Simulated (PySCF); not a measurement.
# [MnF3]-: structure of the doublet

Aim: relax [MnF3]- as a doublet from a hand-made trigonal planar geometry, check by its vibrations whether the end is a minimum, and collect its spectrum and constants.

Program: PySCF 2.14.0. Level of theory: B3LYP, basis Mn def2-SVPD, F def2-SVPD, no relativity, density fitting. These are calculated values, not measurements.

## 1. Starting geometry

4 atoms, charge -1, spin multiplicity 2.

Bond lengths: Mn1–F2 1.830 Å, Mn1–F3 1.830 Å, Mn1–F4 1.830 Å. Angles: F2–Mn1–F3 120.0°, F2–Mn1–F4 120.0°, F3–Mn1–F4 120.0°.

```xyz
4
charge -1 multiplicity 2
Mn    0.0000    0.0000    0.0000
F     1.8300    0.0000    0.0000
F    -0.9150    1.5848    0.0000
F    -0.9150   -1.5848    0.0000
```

## 2. Relaxing the doublet from the trigonal planar start

The steps below are one call of a driver around PySCF. For each, scf.py gives the equivalent set-up of the SCF; relaxations use the driver's own optimiser. Before each start the driver seeks the lowest SCF state from one or more starting densities and follows internal instabilities, so scf.py alone need not reach the same state.

The program finds D3h symmetry in the start, which this walk keeps. The walk stops when the largest gradient is under 0.0003 Eh/bohr and the energy has settled too.

File scf.py:

```python
from pyscf import gto, scf, dft
mol = gto.M(atom='''
Mn     0.000000     0.000000     0.000000
F      1.829985     0.000013    -0.000000
F     -0.915004     1.584807    -0.000000
F     -0.914981    -1.584820     0.000000''',
    basis={'Mn': 'def2-SVPD', 'F': 'def2-SVPD'},
    charge=-1, spin=1)
mf = dft.UKS(mol, xc='B3LYP')
mf.grids.atom_grid = (50, 194)
aux = {'Mn': 'def2-universal-JKFIT', 'F': 'def2-universal-JKFIT'}
mf = mf.density_fit(auxbasis=aux)
mf.kernel()
```

After this run come: Relaxing without the symmetry constraint; Is it a minimum? Harmonic modes.

Before running it: what results should come out? Wanted: minimum; geometry; wavenumbers; dipole moment; highest occupied, lowest empty level; polar-tensor charge of Mn1; zero-point energy; ⟨S²⟩.

As calculated:

```
                                          quantity                                                               value
                                           minimum                                     broken-symmetry (Ms = 1/2), C2v
                                          geometry  Mn–F 1.800 Å, Mn–F 1.833 Å (×2); F–Mn–F 109.7° (×2), F–Mn–F 140.6°
                                wavenumbers (cm⁻¹)           90 (b2), 144 (a1), 189 (b1), 517 (a1), 586 (b2), 599 (a1)
                    dipole moment (centre of mass)                                                              0.98 D
highest occupied, lowest empty level (either spin)                                                      -0.27, 2.79 eV
                        polar-tensor charge of Mn1                                                             +1.18 e
                                 zero-point energy                                                         12.7 kJ/mol
                               entropy at 298.15 K                                                     318.3 J/(mol K)
                                              ⟨S²⟩                                                               1.754
```

In words: The trigonal planar start (D3h) ends in a minimum of C2v symmetry. The determinant is spin-contaminated (⟨S²⟩ = 1.75 against 0.75), so it is no pure spin state. The strongest infrared band lies at 586 cm⁻¹ (b2, stretch). Only this shape and spin were tried, so other structures or states may lie lower. The determinant is spin-contaminated (⟨S²⟩ = 1.75, pure value 0.75). Take wavenumbers under 90 cm⁻¹ as rough. One determinant may miss the lowest occupation of an open d or f shell.

Timing: 3 of the runs behind this (PySCF; inputs of 4 atoms) took 1.4 to 44 s of wall time each, on 4 threads (processor not recorded).
